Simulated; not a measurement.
**Co5Si22 interface cell: levels of theory**

Aim: for Co5Si22 interface cell, compare levels of theory; the runs are relaxing cell and atoms and single point.

Computed with an electronic-structure code (DFT PBEsol, scalar-relativistic, plane waves, PAW, and further levels as typed in the inputs, unless a step's input says otherwise).

## 1. The structure to begin with

The structure is trigonal, space group P-3m1 (No. 164). The conventional cell has a = 3.840 Å, b = 3.840 Å, c = 35.022 Å, α = 90.00°, β = 90.00°, γ = 120.00°. Si (site symmetry 3m) has 4 Si at 2.35 Å as nearest neighbours. Si (site symmetry 3m) has 3 Co at 2.35 Å and 1 Si at 2.35 Å as nearest neighbours. Co (site symmetry 3m) has 7 Si at 2.31 to 2.35 Å as nearest neighbours. Only part of the 14 independent sites is listed.

Coordinates:

```cif
data_structure
_symmetry_space_group_name_H-M 'P 1'
_symmetry_Int_Tables_number 1
_cell_length_a 3.8403
_cell_length_b 3.8403
_cell_length_c 35.0218
_cell_angle_alpha 90.000
_cell_angle_beta 90.000
_cell_angle_gamma 120.000
_cell_volume 447.30
loop_
_atom_site_label
_atom_site_type_symbol
_atom_site_fract_x
_atom_site_fract_y
_atom_site_fract_z
_atom_site_occupancy
Si1 Si 0.33333 0.66667 0.00000 1
Si2 Si 0.66667 0.33333 0.02238 1
Si3 Si 0.66667 0.33333 0.08953 1
Si4 Si 0.00000 0.00000 0.11192 1
Si5 Si 0.00000 0.00000 0.17906 1
Si6 Si 0.33333 0.66667 0.20145 1
Si7 Si 0.33333 0.66667 0.26860 1
Si8 Si 0.66667 0.33333 0.29098 1
Si9 Si 0.66667 0.33333 0.35813 1
Si10 Si 0.00000 0.00000 0.38051 1
Si11 Si 0.00000 0.00000 0.44766 1
Si12 Si 0.33333 0.66667 0.47005 1
Si13 Si 0.33333 0.66667 0.53715 1
Co1 Co 0.66667 0.33333 0.55913 1
Si14 Si 0.00000 0.00000 0.58112 1
Si15 Si 0.66667 0.33333 0.62509 1
Co2 Co 0.00000 0.00000 0.64708 1
Si16 Si 0.33333 0.66667 0.66906 1
Si17 Si 0.00000 0.00000 0.71304 1
Co3 Co 0.33333 0.66667 0.73502 1
Si18 Si 0.66667 0.33333 0.75701 1
Si19 Si 0.33333 0.66667 0.80098 1
Co4 Co 0.66667 0.33333 0.82297 1
Si20 Si 0.00000 0.00000 0.84495 1
Si21 Si 0.66667 0.33333 0.88893 1
Co5 Co 0.00000 0.00000 0.91091 1
Si22 Si 0.33333 0.66667 0.93290 1
```

## 2. Relaxing cell and atoms: Co5Si22 interface cell, no spin

Contents of input.yaml:

```yaml
crystal:
  lattice:
    - [3.8402969286, 0.0, 0.0]
    - [-1.9201484643, 3.3257946983, 0.0]
    - [0.0, 0.0, 35.0218438878]
  atoms:
    - { symbol: Si, position: [0.3333333333, 0.6666666667, 0.0] }
    - { symbol: Si, position: [0.6666666667, 0.3333333333, 0.022383097] }
    - { symbol: Si, position: [0.6666666667, 0.3333333333, 0.0895323879] }
    - { symbol: Si, position: [0.0, 0.0, 0.1119154849] }
    - { symbol: Si, position: [0.0, 0.0, 0.1790647758] }
    - { symbol: Si, position: [0.3333333333, 0.6666666667, 0.2014478728] }
    - { symbol: Si, position: [0.3333333333, 0.6666666667, 0.2685971637] }
    - { symbol: Si, position: [0.6666666667, 0.3333333333, 0.2909802607] }
    - { symbol: Si, position: [0.6666666667, 0.3333333333, 0.3581295516] }
    - { symbol: Si, position: [0.0, 0.0, 0.3805126486] }
    - { symbol: Si, position: [0.0, 0.0, 0.4476619395] }
    - { symbol: Si, position: [0.3333333333, 0.6666666667, 0.4700450365] }
    - { symbol: Si, position: [0.3333333333, 0.6666666667, 0.5371460152] }
    - { symbol: Co, position: [0.6666666667, 0.3333333333, 0.5591322933] }
    - { symbol: Si, position: [0.0, 0.0, 0.5811185714] }
    - { symbol: Si, position: [0.6666666667, 0.3333333333, 0.6250911276] }
    - { symbol: Co, position: [0.0, 0.0, 0.6470774058] }
    - { symbol: Si, position: [0.3333333333, 0.6666666667, 0.6690636839] }
    - { symbol: Si, position: [0.0, 0.0, 0.7130362401] }
    - { symbol: Co, position: [0.3333333333, 0.6666666667, 0.7350225182] }
    - { symbol: Si, position: [0.6666666667, 0.3333333333, 0.7570087964] }
    - { symbol: Si, position: [0.3333333333, 0.6666666667, 0.8009813526] }
    - { symbol: Co, position: [0.6666666667, 0.3333333333, 0.8229676307] }
    - { symbol: Si, position: [0.0, 0.0, 0.8449539088] }
    - { symbol: Si, position: [0.6666666667, 0.3333333333, 0.8889264651] }
    - { symbol: Co, position: [0.0, 0.0, 0.9109127432] }
    - { symbol: Si, position: [0.3333333333, 0.6666666667, 0.9328990213] }
scf:
  occupations: { method: gaussian, width: 0.05 }
output:
  forces: true
  stress: true
  write_density: true
  write_potential: true
  elf: true
  volumetric_format: npy
kpoints:
  mp_grid: { grid: [8, 8, 1] }
hamiltonian:
  xc: pbesol
relax:
  f_tol: 0.015
  max_steps: 120
  cell: { fix: [a, b, angles] }
```

Command:

```sh
$ dft run input.yaml --threads 4 --pin off --max-ram 11776MiB --backend cpu --events-out ev --progress --plain --runs-dir out
```

Standard output:

```text
Warning: RAYON_NUM_THREADS=4 ignored (pool sized by the plan → 4); use --threads N
Engine: dft, x86_64-unknown-linux-gnu
Pseudopotentials: kind: paw
Pseudopotential: Si, paw, valence charge 4, recommended cutoff 420 eV (normal), Si.paw
Pseudopotential: Co, paw, valence charge 17, recommended cutoff 420 eV (normal), Co.paw
Functional definition: PBEsol
  exchange = pbesol_x
  correlation = pbesol_c
Crystal: 27 atoms, lattice volume = 447.300 Å³
Basis set: ecut = 420 eV, 8709 PW (Γ), exchange–correlation on 54×54×480 points (8 copies of the dense FFT grid, shifted against one another)
Bands: 114, of which v1, the nominal top of the filled ones, is band 87 counted from 1 (86 counted from 0)
Symmetry: 12 space group operations
Space group: P-3m1 (ITA 164), of the structure as read, at distance tolerance 7.6e-5 Å
k-points: 10 of 64
Non-local potential: Si, projectors of the file, l = 0: 2, l = 1: 2, l = 2: 2
Non-local potential: Co, projectors of the file, l = 0: 3, l = 1: 2, l = 2: 3, l = 3: 1
PAW form: soft (Blöchl's): semilocal exchange-correlation on the pseudo side does not see the compensation charge
PAW frozen core: Si, regenerated for the run's functional, and the local potential with it (the file was generated under x = pbe(κ = 0.804, μ = 0.2195149727645171), c = pbe(β = 0.06672455060314922))
PAW frozen core: Co, regenerated for the run's functional, and the local potential with it (the file was generated under x = pbe(κ = 0.804, μ = 0.2195149727645171), c = pbe(β = 0.06672455060314922))
PAW one-centre angular grid: Si, 110 points (default); XC on 64 Gauss nodes
PAW one-centre angular grid: Co, 590 points (default); XC on 64 Gauss nodes
Initial density: superposition of atomic densities (neutral atoms: chi_scale 0, normalization atom), corrected by the library's trained network
Initial wavefunctions: pseudopotential atomic-orbital guess
Functional: x = pbesol(κ = 0.804, μ = 0.12345679012345678), c = pbesol(β = 0.046)
SCF iter   1: F=—  HF=-39144.352898 eV  |F-HF|=—  |Δ(HF+E_count)|=         —  Δρ=1.06e-2  dr2=5.50e-1  ethr=1.77e-3  ⟨swp⟩=6.8  Hψ=5124  notcnv=0  defer=72
preconditioner: auto → Resta (q_TF=auto, 2.329 Å⁻¹)  ε∞=9.3  [insulator: Δε(μ)=0.079 eV  Ē_g=7.015 eV  σ=0.050 eV  W_gap=0.51  n_scr=114 (ndim 8)  ℏωp=20.2 eV  f_vac=0.000  D(μ)=8.07/eV (n_scr^D=20)  ε∞_Penn≈9.3]
SCF iter   2: F=—  HF=-39144.312810 eV  |F-HF|=—  |Δ(HF+E_count)|=   4.01e-2  Δρ=2.87e-3  dr2=2.95e-1  ethr=3.18e-4  ⟨swp⟩=1.9  Hψ=1401  notcnv=0  defer=185
preconditioner: auto → Kerker (q_TF=auto, 2.329 Å⁻¹)  [metal: Δε(μ)=0.029 eV  Ē_g=7.016 eV  σ=0.050 eV  W_gap=0.31  n_scr=114 (ndim 8)  ℏωp=20.2 eV  f_vac=0.000  D(μ)=7.69/eV (n_scr^D=18)]
SCF iter   3: F=—  HF=-39144.307803 eV  |F-HF|=—  |Δ(HF+E_count)|=   5.01e-3  Δρ=1.20e-3  dr2=2.25e-1  ethr=1.71e-4  ⟨swp⟩=1.0  Hψ=930  notcnv=0  defer=186
SCF iter   4: F=—  HF=-39144.304789 eV  |F-HF|=—  |Δ(HF+E_count)|=   3.01e-3  Δρ=1.59e-3  dr2=1.02e-1  ethr=1.30e-4  ⟨swp⟩=1.0  Hψ=930  notcnv=0  defer=186
SCF iter   5: F=—  HF=-39144.302422 eV  |F-HF|=—  |Δ(HF+E_count)|=   2.37e-3  Δρ=3.19e-4  dr2=5.33e-2  ethr=5.92e-5  ⟨swp⟩=1.0  Hψ=930  notcnv=0  defer=186
SCF iter   6: F=—  HF=-39144.300695 eV  |F-HF|=—  |Δ(HF+E_count)|=   1.73e-3  Δρ=4.10e-4  dr2=2.02e-2  ethr=3.08e-5  ⟨swp⟩=1.1  Hψ=932  notcnv=0  defer=186
SCF iter   7: F=—  HF=-39144.299770 eV  |F-HF|=—  |Δ(HF+E_count)|=   9.25e-4  Δρ=3.90e-4  dr2=3.85e-3  ethr=1.17e-5  ⟨swp⟩=1.7  Hψ=946  notcnv=0  defer=186
SCF iter   8: F=—  HF=-39144.299603 eV  |F-HF|=—  |Δ(HF+E_count)|=   1.67e-4  Δρ=2.64e-4  dr2=1.84e-3  ethr=2.22e-6  ⟨swp⟩=1.4  Hψ=963  notcnv=0  defer=186
SCF iter   9: F=—  HF=-39144.299451 eV  |F-HF|=—  |Δ(HF+E_count)|=   1.52e-4  Δρ=1.03e-4  dr2=4.14e-4  ethr=1.06e-6  ⟨swp⟩=1.9  Hψ=1081  notcnv=0  defer=186
SCF iter  10: F=—  HF=-39144.299470 eV  |F-HF|=—  |Δ(HF+E_count)|=   1.92e-5  Δρ=6.83e-5  dr2=9.29e-5  ethr=2.39e-7  ⟨swp⟩=1.9  Hψ=1139  notcnv=0  defer=188
SCF iter  11: F=—  HF=-39144.299790 eV  |F-HF|=—  |Δ(HF+E_count)|=   3.19e-4  Δρ=3.49e-5  dr2=1.13e-5  ethr=5.37e-8  ⟨swp⟩=1.8  Hψ=1205  notcnv=0  defer=204
SCF iter  12: F=—  HF=-39144.299789 eV  |F-HF|=—  |Δ(HF+E_count)|=   8.00e-7  Δρ=2.77e-5  dr2=4.40e-6  ethr=6.53e-9  ⟨swp⟩=2.0  Hψ=1304  notcnv=0  defer=200
SCF iter  13: F=—  HF=-39144.299788 eV  |F-HF|=—  |Δ(HF+E_count)|=   4.07e-7  Δρ=1.03e-5  dr2=1.02e-6  ethr=2.54e-9  ⟨swp⟩=2.0  Hψ=1289  notcnv=0  defer=200
SCF iter  14: F=—  HF=-39144.299788 eV  |F-HF|=—  |Δ(HF+E_count)|=   9.92e-8  Δρ=5.73e-6  dr2=2.71e-7  ethr=5.91e-10  ⟨swp⟩=2.4  Hψ=1345  notcnv=0  defer=200
SCF iter  15: F=—  HF=-39144.299788 eV  |F-HF|=—  |Δ(HF+E_count)|=   3.52e-8  Δρ=3.54e-6  dr2=1.03e-7  ethr=5.78e-11  ⟨swp⟩=8.2  Hψ=6354  notcnv=0
SCF iter  16: F=-39144.299788 eV  HF=-39144.299788 eV  |F-HF|=9.92e-9  |Δ(HF+E_count)|=   5.80e-9  Δρ=1.23e-6  dr2=1.58e-8  ethr=5.78e-11  ⟨swp⟩=7.7  Hψ=5848  notcnv=0
SCF 1 converged in 16 iterations: F = -39144.299788 eV  dr2 = 1.58e-8
relax step   1: F+E_penalty+E_count = -39144.29978835 eV  Δ(F+E_penalty+E_count) = +0.000e0 eV  max|allowed force component| = 1.142e0 eV/Å  Δτ_max = 0.0000 Å  P = -4.106 GPa  Ω = 447.300 Å³  fix = [a, b, alpha, beta, gamma]  reactions: a -4.295, b -4.295 GPa  (16 SCF iters, dr2 threshold 1.00e-7 eV, accepted)
[... from here on, the SCF cycles and remarks between the steps are left out ...]
relax step   2: F+E_penalty+E_count = -39144.73852195 eV  Δ(F+E_penalty+E_count) = -4.387e-1 eV  max|allowed force component| = 6.971e-1 eV/Å  Δτ_max = 0.1361 Å  P = -2.286 GPa  Ω = 441.011 Å³  energy of the carried Pulay correction = +1.928e-3 eV  fix = [a, b, alpha, beta, gamma]  reactions: a -2.743, b -2.743 GPa  (13 SCF iters, dr2 threshold 2.70e-6 eV, accepted)
relax step   3: F+E_penalty+E_count = -39144.82129970 eV  Δ(F+E_penalty+E_count) = -8.278e-2 eV  max|allowed force component| = 5.664e-1 eV/Å  Δτ_max = 0.1926 Å  P = -0.291 GPa  Ω = 435.897 Å³  energy of the carried Pulay correction = +3.515e-3 eV  fix = [a, b, alpha, beta, gamma]  reactions: a -0.621, b -0.621 GPa  (13 SCF iters, dr2 threshold 2.70e-6 eV, accepted)
relax step   4: F+E_penalty+E_count = -39144.86955117 eV  Δ(F+E_penalty+E_count) = -4.825e-2 eV  max|allowed force component| = 8.590e-2 eV/Å  Δτ_max = 0.0748 Å  P = -0.797 GPa  Ω = 436.690 Å³  energy of the carried Pulay correction = +3.268e-3 eV  fix = [a, b, alpha, beta, gamma]  reactions: a -1.258, b -1.258 GPa  (11 SCF iters, dr2 threshold 2.70e-6 eV, accepted)
relax step   5: F+E_penalty+E_count = -39144.87222900 eV  Δ(F+E_penalty+E_count) = -2.678e-3 eV  max|allowed force component| = 2.368e-2 eV/Å  Δτ_max = 0.0171 Å  P = -0.927 GPa  Ω = 437.223 Å³  energy of the carried Pulay correction = +3.102e-3 eV  fix = [a, b, alpha, beta, gamma]  reactions: a -1.402, b -1.402 GPa  (8 SCF iters, dr2 threshold 4.61e-7 eV, accepted)
relax step   6: F+E_penalty+E_count = -39144.87237081 eV  Δ(F+E_penalty+E_count) = -1.418e-4 eV  max|allowed force component| = 6.878e-3 eV/Å  Δτ_max = 0.0026 Å  P = -0.939 GPa  Ω = 437.283 Å³  energy of the carried Pulay correction = +3.083e-3 eV  fix = [a, b, alpha, beta, gamma]  reactions: a -1.412, b -1.412 GPa  (11 SCF iters, dr2 threshold 3.50e-8 eV, accepted)
relax step   7: F+E_penalty+E_count = -39144.86995871 eV  Δ(F+E_penalty+E_count) = +2.412e-3 eV  max|allowed force component| = 6.941e-3 eV/Å  Δτ_max = 0.0000 Å  P = -0.949 GPa  Ω = 437.283 Å³  fix = [a, b, alpha, beta, gamma]  reactions: a -1.418, b -1.418 GPa  stress off target by 1.15e-2 GPa on what of the cell is left free  SCF on the basis re-selected at this cell (its energy is not comparable with the rows above)  (8 SCF iters)
basis re-selected at this cell: Δ(F+E_penalty+E_count) = +2.412e-3 eV, ΔP = -0.011 GPa vs the last step (what re-selecting the basis moved, of the pressure what is left beyond the Pulay correction that the steps carried, after the strain that the cell walked since its last selection, with what the two solves' SCF thresholds leave and, on support functions, any second-order correction that the steps lacked; it is no measure of the basis error at this ecutwfc). This SCF's stress stands 1.15e-2 GPa from its target on what of the cell is left free (relax.cell.stress_tol is 5.00e-2 GPa) and its largest allowed force component is 6.94e-3 eV/Å (relax.f_tol is 1.50e-2 eV/Å): within both
SCF converged after 8 iterations
Free energy (F): -39144.869959 eV
Harris-Foulkes:  -39144.869959 eV  (|F-HF|=1.24e-10)
Internal energy: -39144.858192 eV  (E = F + TS)
E sigma→0 (E₀):  -39144.864075 eV
Entropy (-TS):   -0.011767 eV (-0.436 meV/atom)
Fermi energy:    9.102005 eV
--- Per-component energies (eV) ---
  E_band       = -1707.186247
  E_kinetic    = 3222.566602
  E_local      = -119887.542363  (includes V_loc(G=0)·N_el)
  E_nonlocal   = 2836.542119
  E_hartree    = 58358.425131
  E_xc         = -2015.419294
  E_vxc        = -2084.825887  (∫ρ·V_xc dr)
  E_paw        = -18398.411451  (= ΣΔE_a)
  E_vpaw       = -2510.774252  (= ΣTr[D̂ρ^β])
  E_aug_tail   = 0.000450  (compensation charges beyond the density's cutoff)
  E_ewald      = 36737.344184
  E_core_change = 1.636431  (= ΣΔE_core)
  E_smearing   = -0.011767  (= −TS)
  E_closure    = 0.000000  (closes the sum)
  Σ components = -39144.869959   (vs F -39144.869959, Δ=0.00e0)
--- Forces (eV/Å), atoms counted from 1 ---
  atom   1  Si     0.00000000    -0.00000000    -0.00281243
  atom   2  Si    -0.00000000     0.00000000     0.00095065
  atom   3  Si     0.00000000    -0.00000000     0.00107762
  atom   4  Si     0.00000000     0.00000000    -0.00099771
  atom   5  Si     0.00000000    -0.00000000     0.00000711
  atom   6  Si    -0.00000000     0.00000000     0.00014595
  atom   7  Si     0.00000000    -0.00000000    -0.00014595
  atom   8  Si    -0.00000000     0.00000000    -0.00000711
  atom   9  Si     0.00000000    -0.00000000     0.00099771
  atom  10  Si    -0.00000000     0.00000000    -0.00107762
  atom  11  Si     0.00000000    -0.00000000    -0.00095065
  atom  12  Si    -0.00000000     0.00000000     0.00281243
  atom  13  Si    -0.00000000    -0.00000000    -0.00321086
  atom  14  Co     0.00000000    -0.00000000     0.00009563
  atom  15  Si    -0.00000000     0.00000000    -0.00694147
  atom  16  Si     0.00000000    -0.00000000     0.00491722
  atom  17  Co    -0.00000000     0.00000000     0.00370886
  atom  18  Si    -0.00000000     0.00000000     0.00130955
  atom  19  Si     0.00000000    -0.00000000    -0.00129904
  atom  20  Co     0.00000000     0.00000000     0.00000000
  atom  21  Si    -0.00000000     0.00000000     0.00129904
  atom  22  Si     0.00000000    -0.00000000    -0.00130955
  atom  23  Co     0.00000000    -0.00000000    -0.00370886
  atom  24  Si    -0.00000000     0.00000000    -0.00491722
  atom  25  Si     0.00000000    -0.00000000     0.00694147
  atom  26  Co    -0.00000000     0.00000000    -0.00009563
  atom  27  Si    -0.00000000     0.00000000     0.00321086
  max |Σ_I F_I| component: 3.70e-17 eV/Å
--- Stress (GPa, compression-positive) ---
       -1.418339       0.000000      -0.000000
        0.000000      -1.418339       0.000000
       -0.000000       0.000000      -0.011517
  P = ⅓ Tr σ = -0.9494 GPa (-9.494 kbar)
--- Band table (eV; the first three rows and the last of 10) ---
  k-point 0: bands = ["-85.4884", "-85.4883", "-85.4188", "-85.2140", "-85.2140", "-48.9505", "-48.9504", "-48.9393", "-48.9393", "-48.9393", "-48.9393", "-48.8742", "-48.8722", "-48.8722", "-48.7497", "-48.7497", "-48.7497", "-48.7497", "-48.5511", "-48.5511", "-4.0462", "-3.7617", "-3.2117", "-3.0145", "-2.8613", "-2.4545", "-2.3998", "-1.8465", "-1.6168", "-1.0423", "-0.9800", "0.7826", "1.6953", "2.4337", "2.5546", "3.6934", "3.7551", "4.7732", "4.8526", "4.8526", "4.8963", "4.8963", "4.9976", "5.0296", "5.0296", "5.1215", "5.1215", "5.2500", "5.2500", "5.9078", "6.8894", "6.9862", "6.9862", "6.9949", "7.0383", "7.0383", "7.1096", "7.1096", "7.3809", "7.3809", "7.5402", "7.5402", "7.7112", "7.7112", "7.7224", "7.8357", "7.8357", "7.9707", "8.0231", "8.0231", "8.2703", "8.2703", "8.5257", "8.5257", "8.7699", "8.7699", "8.8097", "8.8165", "8.8165", "9.4954", "9.4954", "9.5702", "10.0613", "10.1997", "10.1997", "10.3547", "10.4504", "10.5341", "10.7060", "10.7636", "10.8983", "10.8983", "10.9681", "11.1330", "11.1489", "11.2467", "11.4081", "11.4081", "11.5329", "11.5792", "11.6724", "11.6724", "11.8298", "11.8298", "12.1664", "12.1905", "12.1905", "12.1986", "12.1986", "12.2574", "12.2574", "12.2639", "12.2639", "12.3089"]
[... 3 lines left out ...]
--- Relaxed structure (6 steps of the walk, 6 accepted, 1 SCFs on fresh bases) ---
  F+E_penalty+E_count = -39144.86995871 eV   max|allowed force component| = 6.941e-3 eV/Å   (the final SCF, on the basis selected at the relaxed cell)
  cell:  # Å, volume = 437.2828 Å³
    - [3.8402969286329354, 2.0666483587569304e-95, -1.2015353862730272e-80]
    - [-1.9201484643164677, 3.3257946982714772, -6.279075440741304e-83]
    - [-1.0957482066028946e-79, -6.3924261989940424e-80, 34.23750951880958]
  atoms:
    - { symbol: Si, position: [0.3333333333333334, 0.6666666666666669, -0.0052142243790916105] }
    - { symbol: Si, position: [0.6666666666666667, 0.3333333333333334, 0.017471846749843357] }
    - { symbol: Si, position: [0.6666666666666667, 0.3333333333333334, 0.08617604092348338] }
    - { symbol: Si, position: [-1.9236151383587116e-18, 3.4767838796227027e-32, 0.10906561513740226] }
    - { symbol: Si, position: [-8.697855020842943e-19, 1.268525847816445e-32, 0.17777617323145012] }
    - { symbol: Si, position: [0.3333333333333334, 0.6666666666666669, 0.20067114914353348] }
    - { symbol: Si, position: [0.3333333333333334, 0.6666666666666669, 0.2693738873453555] }
    - { symbol: Si, position: [0.6666666666666667, 0.3333333333333334, 0.2922688632574389] }
    - { symbol: Si, position: [0.6666666666666667, 0.3333333333333334, 0.36097942135148675] }
    - { symbol: Si, position: [2.265478914245527e-18, -3.704397888582919e-32, 0.38386899556540566] }
    - { symbol: Si, position: [3.3150130090813986e-18, -6.282790079129431e-32, 0.45257318973904564] }
    - { symbol: Si, position: [0.3333333333333334, 0.6666666666666669, 0.47525926086798076] }
    - { symbol: Si, position: [0.3333333333333334, 0.6666666666666669, 0.5441728663532526] }
    - { symbol: Co, position: [0.6666666666666667, 0.3333333333333334, 0.5615094122452671] }
    - { symbol: Si, position: [-1.0312923148390691e-18, -1.1857604075618472e-31, 0.5795906936396265] }
    - { symbol: Si, position: [0.6666666666666667, 0.3333333333333334, 0.6272531583246638] }
    - { symbol: Co, position: [-4.49336097502198e-19, -8.35785960770785e-32, 0.6464117064404088] }
    - { symbol: Si, position: [0.3333333333333334, 0.6666666666666669, 0.6682244212106029] }
    - { symbol: Si, position: [7.436088847019948e-19, 2.2230569638375957e-33, 0.7141379097732288] }
    - { symbol: Co, position: [0.3333333333333334, 0.6666666666666669, 0.7350225182444445] }
    - { symbol: Si, position: [0.6666666666666667, 0.3333333333333334, 0.7559071267156603] }
    - { symbol: Si, position: [0.3333333333333334, 0.6666666666666669, 0.8018206152782863] }
    - { symbol: Co, position: [0.6666666666666667, 0.3333333333333334, 0.8236333300484804] }
    - { symbol: Si, position: [-1.4593350926963412e-18, 1.2896625833481567e-31, 0.8427918781642254] }
    - { symbol: Si, position: [0.6666666666666667, 0.3333333333333334, 0.8904543428492626] }
    - { symbol: Co, position: [-1.6045161320730798e-18, 1.1939199274236899e-31, 0.9085356242436221] }
    - { symbol: Si, position: [0.3333333333333334, 0.6666666666666669, 0.9258721701356367] }
```

Run time: 68 s. Hardware: 4 threads of Intel Xeon 6975P-C (Granite Rapids), shared host; peak memory 1.7 GiB.

The steps of the relaxation:

| step | energy from step 1 (eV/cell) | largest force component (eV/Å) | pressure (GPa) | volume (Å³) |
| --- | --- | --- | --- | --- |
| 1 | 0.0000 | 1.1424 | -4.11 | 447.30 |
| 2 | -0.4387 | 0.6971 | -2.29 | 441.01 |
| 3 | -0.5215 | 0.5664 | -0.29 | 435.90 |
| 4 | -0.5698 | 0.0859 | -0.80 | 436.69 |
| 5 | -0.5724 | 0.0237 | -0.93 | 437.22 |
| 6 | -0.5726 | 0.0069 | -0.94 | 437.28 |
| 7 | -0.5702 | 0.0069 | -0.95 | 437.28 |

Step 1 is the start. Step 7 repeats the geometry before it on a plane-wave basis chosen anew for that cell, so its energy need not be comparable with the rows above.

|  | before | after | change |
| --- | --- | --- | --- |
| a (Å) | 3.840 | 3.840 | 0.0 % |
| b (Å) | 3.840 | 3.840 | 0.0 % |
| c (Å) | 35.022 | 34.238 | -2.2 % |
| volume (Å³/atom) | 16.57 | 16.20 | -2.2 % |
| shortest distance (Å) | 2.310 | 2.251 | -2.6 % |
| space group (0.01 Å) | P-3m1 | P-3m1 | same |

The run keeps the 12 symmetry operations of the start, so it could not have lowered the symmetry.

Density in a lattice plane of the grid's cell (edges 3.84 and 34.24 Å, at 0.000 of the third edge), which holds Si and Co.

Ten even steps from '0' (0.03 e/Å³) to '9' (46.33 e/Å³):
```
000000
500000
000000
000000
000000
000000
900000
000000
000000
000000
000000
000000
000000
000000
000000
000000
000000
000000
000000
000000
```
Columns run along the first of these edges and rows up along the second, over one cell in 6 and 20 even steps from the bottom left corner. Atoms in the plane (fractional): Si at (1.00, 0.11), Si at (1.00, 0.18), Si at (0.00, 0.38), Si at (0.00, 0.45), Si at (1.00, 0.58), Co at (1.00, 0.65), Si at (0.00, 0.71), Si at (1.00, 0.84), Co at (1.00, 0.91).

ELF in the same plane.

Values, 12 rows by 6 columns:
```
0.91 0.29 0.54 0.70 0.54 0.29
0.22 0.60 0.51 0.28 0.51 0.61
0.27 0.39 0.52 0.58 0.51 0.39
0.29 0.20 0.50 0.51 0.50 0.20
0.44 0.42 0.47 0.29 0.47 0.42
0.10 0.13 0.26 0.38 0.26 0.13
0.95 0.81 0.24 0.04 0.24 0.81
0.09 0.11 0.25 0.39 0.25 0.11
0.02 0.07 0.35 0.54 0.35 0.07
0.39 0.51 0.53 0.26 0.53 0.51
0.45 0.71 0.71 0.49 0.71 0.71
0.03 0.21 0.80 0.95 0.80 0.21
```
Columns run along the first of these edges and rows up along the second, over one cell in 6 and 12 even steps from the bottom left corner. Atoms in the plane (fractional): Si at (1.00, 0.11), Si at (1.00, 0.18), Si at (0.00, 0.38), Si at (0.00, 0.45), Si at (1.00, 0.58), Co at (1.00, 0.65), Si at (0.00, 0.71), Si at (1.00, 0.84), Co at (1.00, 0.91).

Both are smooth fields of the valence electrons: close to the nuclei they are not physical.

Maxima of ELF outside the ion cores: 0.95 on the Si–Si line, 1.2 Å from Si; 0.77 on the Si–Co line, 0.9 Å from Si.

(Continued in part 2 of 2.)
